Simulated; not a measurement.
Debugging an atomisation energy of CH3Al2Cl, SMILES [Cl][Al]1[CH2][AlH]1 (Python API).

Script `tae_ch3al2cl.py`:
```python
"""Atomisation energy of CH3Al2Cl at the given geometry."""

from collections import Counter
from dataclasses import dataclass

import dft as az


@dataclass(frozen=True)
class RunConfig:
    basis: str = "6-31G*"
    xc: str = "cam_b3lyp"
    cutoff: int = 500


settings = RunConfig()


def single_point(molecule, charge=0, unpaired=0):
    calc = (
        molecule.calculation()
        .basis(gaussian=settings.basis)
        .functional(settings.xc)
        .basis(settings.cutoff)
    )
    if charge:
        calc = calc.charge(charge)
    if unpaired:
        calc = calc.spin("collinear", total=unpaired)
    return calc.run().report["free_energy_ev"]

geometry = (
    az.Crystal.molecule()
    .atom("Cl", (-2.2584, -2.5295, 1.0387))
    .atom("Al", (-0.8882, -0.9411, 0.3387))
    .atom("C", (0.5335, 0.3845, 0.601))
    .atom("Al", (0.3099, 0.5864, -1.3352))
    .atom("H", (0.2779, 1.2583, 1.2035))
    .atom("H", (1.5494, -0.0448, 0.8722))
    .atom("H", (0.5372, 1.2183, -2.7646))
)

# unpaired electrons of the ground-state atoms
unpaired = {"Cl": 1, "Al": 1, "C": 2, "H": 1}
counts = Counter(site.symbol for site in geometry.cartesian_sites)
atom_energy = {s: single_point(az.Crystal.molecule().atom(s, (0, 0, 0)), 0, unpaired[s]) for s in counts}
whole = single_point(geometry, 0, 0)
for s, e in atom_energy.items():
    print(f"{s:2s} x{counts[s]}  {e:14.5f} eV")
print(f"CH3Al2Cl: {whole:.5f} eV")
split = sum(counts[s] * e for s, e in atom_energy.items()) - whole
print(f"atomisation energy (no zero-point term): {23.060548 * split:.1f} kcal/mol, {split / sum(counts.values()):.3f} eV an atom")
```

`python tae_ch3al2cl.py` gives:
```text
Traceback (most recent call last):
  File "tae_ch3al2cl.py", line 46, in <module>
    atom_energy = {s: single_point(az.Crystal.molecule().atom(s, (0, 0, 0)), 0, unpaired[s]) for s in counts}
                      ~~~~~~~~~~~~^^^^^^^^^^^^^^^^^^^^^^^^^^^^^^^^^^^^^^^^^^^^^^^^^^^^^^^^^^
  File "tae_ch3al2cl.py", line 30, in single_point
    return calc.run().report["free_energy_ev"]
           ~~~~~~~~^^
  ...
dft.RefusalError: invalid value for `basis.gaussian`: such a run doesn't read basis.ecutwfc; remove what it names
```
(Library frames cut from the traceback.)

What is wrong, and how is it mended?

The fault: a plane-wave cutoff beside a Gaussian basis. The correction:

```diff
--- before
+++ after
@@ -12,3 +12,2 @@
     xc: str = "cam_b3lyp"
-    cutoff: int = 500
 
@@ -23,3 +22,2 @@
         .functional(settings.xc)
-        .basis(settings.cutoff)
     )
```

The mended script runs so:

```console
$ python tae_ch3al2cl.py
Cl x1    -12520.91647 eV
Al x2     -6594.63503 eV
C  x1     -1029.23364 eV
H  x3       -13.51936 eV
CH3Al2Cl: -26800.40150 eV
atomisation energy (no zero-point term): 471.0 kcal/mol, 2.918 eV an atom
```

Caveats:
- Total energies depend on the basis set; only differences at equal settings carry meaning.
- The geometry is a force-field or estimated start, not a minimum of this method, and the basis set is short of its limit. All parts are taken at fixed geometry, without zero-point energy.
- It ran for 3.4 s on 1 thread of Intel(R) Xeon(R) Platinum 8488C (Sapphire Rapids), on a shared host, peak memory 0.22 GiB.

(Lines on the test bed's own set-up are left out of the output.)
